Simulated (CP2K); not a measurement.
**GFN1-xTB run of C2H2FSe− (SMILES F/C=C/[Se-])**

What is the energy difference between two shapes of C2H2FSe− at GFN1-xTB? 

The calculation is run with CP2K 2026.2.

2 further runs of the same task are left out: 1 that didn't finish, 1 set aside as unsound or not needed.

### 1 The structure to begin with

C2H2FSe−: 6 atoms, total charge -1, spin state singlet. SMILES: `F/C=C/[Se-]`. Geometry: a GFN2-xTB relaxation, a rough one for these elements and not checked as a minimum.

Bond lengths: F1–C2 1.376 Å, C2–C3 1.320 Å, C3–Se4 1.863 Å, C2–H5 1.077 Å, C3–H6 1.082 Å. Angles: F1–C2–C3 121.6°, C2–C3–Se4 122.7°, F1–C2–H5 112.0°, C3–C2–H5 126.5°, C2–C3–H6 121.2°, Se4–C3–H6 116.0°.

### 2 The energy at GFN1-xTB

The input, molecule.xyz:

```xyz
6

F      1.849050     0.242650    -0.177700
C      0.594740    -0.322250    -0.167490
C     -0.474370     0.375600     0.166510
Se    -2.187410    -0.355340     0.191440
H      0.617360    -1.358910    -0.457420
H     -0.399360     1.418250     0.444660
```

The input, job.inp:

```
&FORCE_EVAL
    METHOD QUICKSTEP
    &DFT
        CHARGE -1
        &QS
            METHOD XTB
            EPS_DEFAULT 1.0E-10
            &XTB
                GFN_TYPE 1
                CHECK_ATOMIC_CHARGES F
            &END XTB
        &END QS
        &POISSON
            PERIODIC NONE
            POISSON_SOLVER ANALYTIC
        &END POISSON
        &SCF
            SCF_GUESS ATOMIC
            EPS_SCF 1.0E-07
            MAX_SCF 80
            ADDED_MOS 8
            &DIAGONALIZATION
                ALGORITHM STANDARD
            &END DIAGONALIZATION
            &MIXING
                METHOD BROYDEN_MIXING
                ALPHA 0.3
                NBUFFER 8
            &END MIXING
        &END SCF
        &PRINT
            &MOMENTS
                PERIODIC F
                REFERENCE COM
                MAX_MOMENT 1
            &END MOMENTS
            &MO ON
                ENERGIES T
                OCCUPATION_NUMBERS T
                NDIGITS 6
                &EACH
                    QS_SCF 0
                &END EACH
                ADD_LAST NUMERIC
            &END MO
            &HIRSHFELD OFF
            &END HIRSHFELD
        &END PRINT
    &END DFT
    &SUBSYS
        &CELL
            ABC 16 14.8 12.9
            PERIODIC NONE
        &END CELL
        &TOPOLOGY
            COORD_FILE_NAME molecule.xyz
            COORD_FILE_FORMAT XYZ
            &CENTER_COORDINATES
            &END CENTER_COORDINATES
        &END TOPOLOGY
    &END SUBSYS
&END FORCE_EVAL

&GLOBAL
    PROJECT_NAME job
    RUN_TYPE ENERGY
    PRINT_LEVEL MEDIUM
&END GLOBAL
```

Command:

```bash
$ OMP_NUM_THREADS=1 cp2k.psmp job.inp > job.out
```

Standard output:

```text
CP2K| version string:                                       CP2K version 2026.2
 CP2K| Input file name                                                   job.inp

 GLOBAL| Basis set file name                                           BASIS_SET
 GLOBAL| Potential file name                                           POTENTIAL
 GLOBAL| Coordinate file name                                       molecule.xyz
 GLOBAL| Method name                                                        CP2K
 GLOBAL| Project name                                                        job
 GLOBAL| Run type                                                         ENERGY
 GLOBAL| FFT library                                                       FFTW3
 GLOBAL| Diagonalization library                                       ScaLAPACK
 GLOBAL| Global print level                                               MEDIUM
 GLOBAL| Total number of message passing processes                             1
 GLOBAL| Number of threads for this process                                    1
 GLOBAL| CPU model name           Intel(R) Xeon(R) Platinum 8259CL CPU @ 2.50GHz

 CELL| Volume [angstrom^3]:                                          3054.720000
 CELL| Vector a [angstrom]:      16.000     0.000     0.000   |a| =    16.000000
 CELL| Vector b [angstrom]:       0.000    14.800     0.000   |b| =    14.800000
 CELL| Vector c [angstrom]:       0.000     0.000    12.900   |c| =    12.900000
 CELL| Angle (b,c), alpha [degree]:                                    90.000000
 CELL| Angle (a,c), beta  [degree]:                                    90.000000
 CELL| Angle (a,b), gamma [degree]:                                    90.000000
 CELL| Numerically orthorhombic:                                             YES
 CELL| Periodicity                                                          NONE

 GENERATE|  Preliminary Number of Bonds generated:                             0
 GENERATE|  Achieved consistency in connectivity generation.

 xTB| Parameter file                                             xTB1_parameters
 xTB| Basis expansion STO-NG                                                   6
 xTB| Basis expansion STO-NG for Hydrogen                                      4
 xTB| Repulsive pair potential accuracy                               0.1000E-09
 xTB| Repulsive enhancement factor                                      0.000000
 xTB| Halogen interaction potential                                            T
 xTB| Halogen interaction potential cutoff radius                         20.000
 xTB| Nonbonded interactions                                                   F
 xTB| vdW potential type:                                              DFTD3(BJ)
 xTB| D3 Dispersion: Parameter                                         dftd3.dat
 xTB| Huckel constants ks kp kd                        1.850     2.250     2.000
 xTB| Huckel constants ksp k2sh                                  2.080     2.850
 xTB| Mataga-Nishimoto exponent                                            2.000
 xTB| Repulsion potential exponent                                         1.500
 xTB| Coordination number scaling kcn(s) kcn(p) kc     0.006    -0.003    -0.005
 xTB| Electronegativity scaling                                           -0.007
 xTB| Halogen potential scaling kxr kx2                          1.300     0.440
 xTB| SCC mixer:                                                       AUTO
 xTB| tblite accuracy:                                                 1.000E+00
 xTB| tblite SCC mixer damping:                                            0.400
 xTB| tblite SCC mixer iterations:                                           250
 xTB| tblite SCC mixer memory:                                               250
 xTB| tblite SCC mixer solver:                                         GVD
 xTB| tblite SCC mixer omega0:                                         1.000E-02
 xTB| tblite SCC mixer min weight:                                     1.000E+00
 xTB| tblite SCC mixer max weight:                                     1.000E+05
 xTB| tblite SCC mixer weight factor:                                  1.000E-02

 vdW POTENTIAL|                                                   Pair Potential
 vdW POTENTIAL|          DFT-D3 (Version 3.1)
 vdW POTENTIAL|          Potential Form: S. Grimme et al, JCP 132: 154104 (2010)
 vdW POTENTIAL|          BJ Damping: S. Grimme et al, JCC 32: 1456 (2011)
 vdW POTENTIAL|          Cutoff Radius [Bohr]:                             15.00
 vdW POTENTIAL|          s6 Scaling Factor:                               1.0000
 vdW POTENTIAL|          a1 Damping Factor:                               0.6300
 vdW POTENTIAL|          s8 Scaling Factor:                               2.4000
 vdW POTENTIAL|          a2 Damping Factor:                               5.0000
 vdW POTENTIAL|          Cutoff for CN calculation:                   0.1000E-05

 ATOMIC KIND INFORMATION

  1. Atomic kind: F                                     Number of atoms:       1

     Orbital Basis Set                                           Fluorine_STO-6G

       Number of orbital shell sets:                                           2
       Number of orbital shells:                                               2
       Number of primitive Cartesian functions:                               12
       Number of Cartesian basis functions:                                    4
       Number of spherical basis functions:                                    4
       Norm type:                                                              2

[... 117 lines left out ...]
  Step     Update method      Time    Convergence         Total energy    Change
[... 44 lines left out ...]
    44 Broy./Diag. 0.30E+00    0.0     0.00000078       -13.9432223045 -9.18E-08
    45 Broy./Diag. 0.30E+00    0.0     0.00000058       -13.9432226840 -3.80E-07
    46 Broy./Diag. 0.30E+00    0.0     0.00000032       -13.9432229611 -2.77E-07
    47 Broy./Diag. 0.30E+00    0.0     0.00000030       -13.9432229053  5.59E-08
    48 Broy./Diag. 0.30E+00    0.0     0.00000005       -13.9432229844 -7.91E-08

  *** SCF run converged in    48 steps ***

  Core Hamiltonian energy:                                    -14.18801772779115
  Repulsive potential energy:                                   0.10182918873771
  Electronic energy:                                            0.15318208067511
  DFTB3 3rd order energy:                                      -0.00857210483281
  Dispersion energy:                                           -0.00164442117848
  Correction for halogen bonding:                               0.00000000000000

  Total energy:                                               -13.94322298438961

 MULLIKEN POPULATION ANALYSIS

  # Atom   Element   Kind        Atomic population                    Net charge
       1     F          1                 7.360287                     -0.360287
       2     C          2                 3.925436                      0.074564
       3     C          2                 4.105193                     -0.105193
       4     Se         3                 6.518146                     -0.518146
       5     H          4                 1.046247                     -0.046247
       6     H          4                 1.044691                     -0.044691
 # Total charge                          24.000000                     -1.000000

 TB_DIPOLE| Dipole type                                             non-periodic
 TB_DIPOLE| Ref. Point [Bohr]      13.36600475      13.58123352      12.37933655
 TB_DIPOLE| Moment [a.u.]          -1.03073935      -0.28503490       0.05780536
 TB_DIPOLE| Moment [Debye]         -2.61987786      -0.72448637       0.14692656
 TB_DIPOLE| Derivative [a.u.]       0.00000000       0.00000000       0.00000000

 MO| EIGENVALUES AND OCCUPATION NUMBERS
 MO|
 MO|  Index      Eigenvalue [a.u.]        Eigenvalue [eV]             Occupation
 MO|      1              -0.619642             -16.861304               2.000000
 MO|      2              -0.529944             -14.420523               2.000000
 MO|      3              -0.417922             -11.372226               2.000000
[... 16 lines of this table left out ...]
 MO|     20               0.289728               7.883892               0.000000
 MO| Sum:                                                              24.000000
 MO| E(Fermi):           -0.092314 a.u.         -2.511985 eV
 MO| Band gap:            0.107499 a.u.          2.925196 eV

 ENERGY| Total FORCE_EVAL ( QS ) energy [hartree]            -13.943222984389612

 MEMORY| Estimated peak process memory [MiB]                                 199

 -------------------------------------------------------------------------------
 ----                             MULTIGRID INFO                            ----
 -------------------------------------------------------------------------------
 total grid count     :          3422              cutoff [a.u.]            1.00

 -------------------------------------------------------------------------------
 -                                                                             -
 -                                T I M I N G                                  -
 -                                                                             -
 -------------------------------------------------------------------------------
 SUBROUTINE                       CALLS  ASD         SELF TIME        TOTAL TIME
                                MAXIMUM       AVERAGE  MAXIMUM  AVERAGE  MAXIMUM
 CP2K                                 1  1.0    0.011    0.011    0.325    0.325
 qs_init_subsys                       1  2.0    0.004    0.004    0.183    0.183
 qs_dispersion_pairpot_init           1  3.0    0.162    0.162    0.162    0.162
 qs_energies                          1  2.0    0.000    0.000    0.127    0.127
 scf_env_do_scf                       1  3.0    0.000    0.000    0.121    0.121
 scf_env_do_scf_inner_loop           48  4.0    0.003    0.003    0.121    0.121
 qs_scf_new_mos                      48  5.0    0.001    0.001    0.098    0.098
 calculate_dm_sparse                 49  6.0    0.000    0.000    0.060    0.060
 cp_dbcsr_plus_fm_fm_t               49  7.0    0.001    0.001    0.060    0.060
 dbcsr_multiply_generic              49  8.0    0.002    0.002    0.044    0.044
 make_m2s                            98  9.0    0.002    0.002    0.025    0.025
 eigensolver                         49  6.0    0.003    0.003    0.024    0.024
 dbcsr_complete_redistribute        148  8.3    0.007    0.007    0.018    0.018
 cp_fm_syevd                         49  7.0    0.000    0.000    0.017    0.017
 copy_dbcsr_to_fm                    50  6.0    0.001    0.001    0.016    0.016
 -------------------------------------------------------------------------------

 -------------------------------------------------------------------------------
```

It took 1.5 s on 1 thread of Intel Xeon Platinum 8259CL at 2.50GHz (Skylake/Cascade Lake), shared host; peak memory 0.19 GiB.

(Part 1 of 2 ends here.)
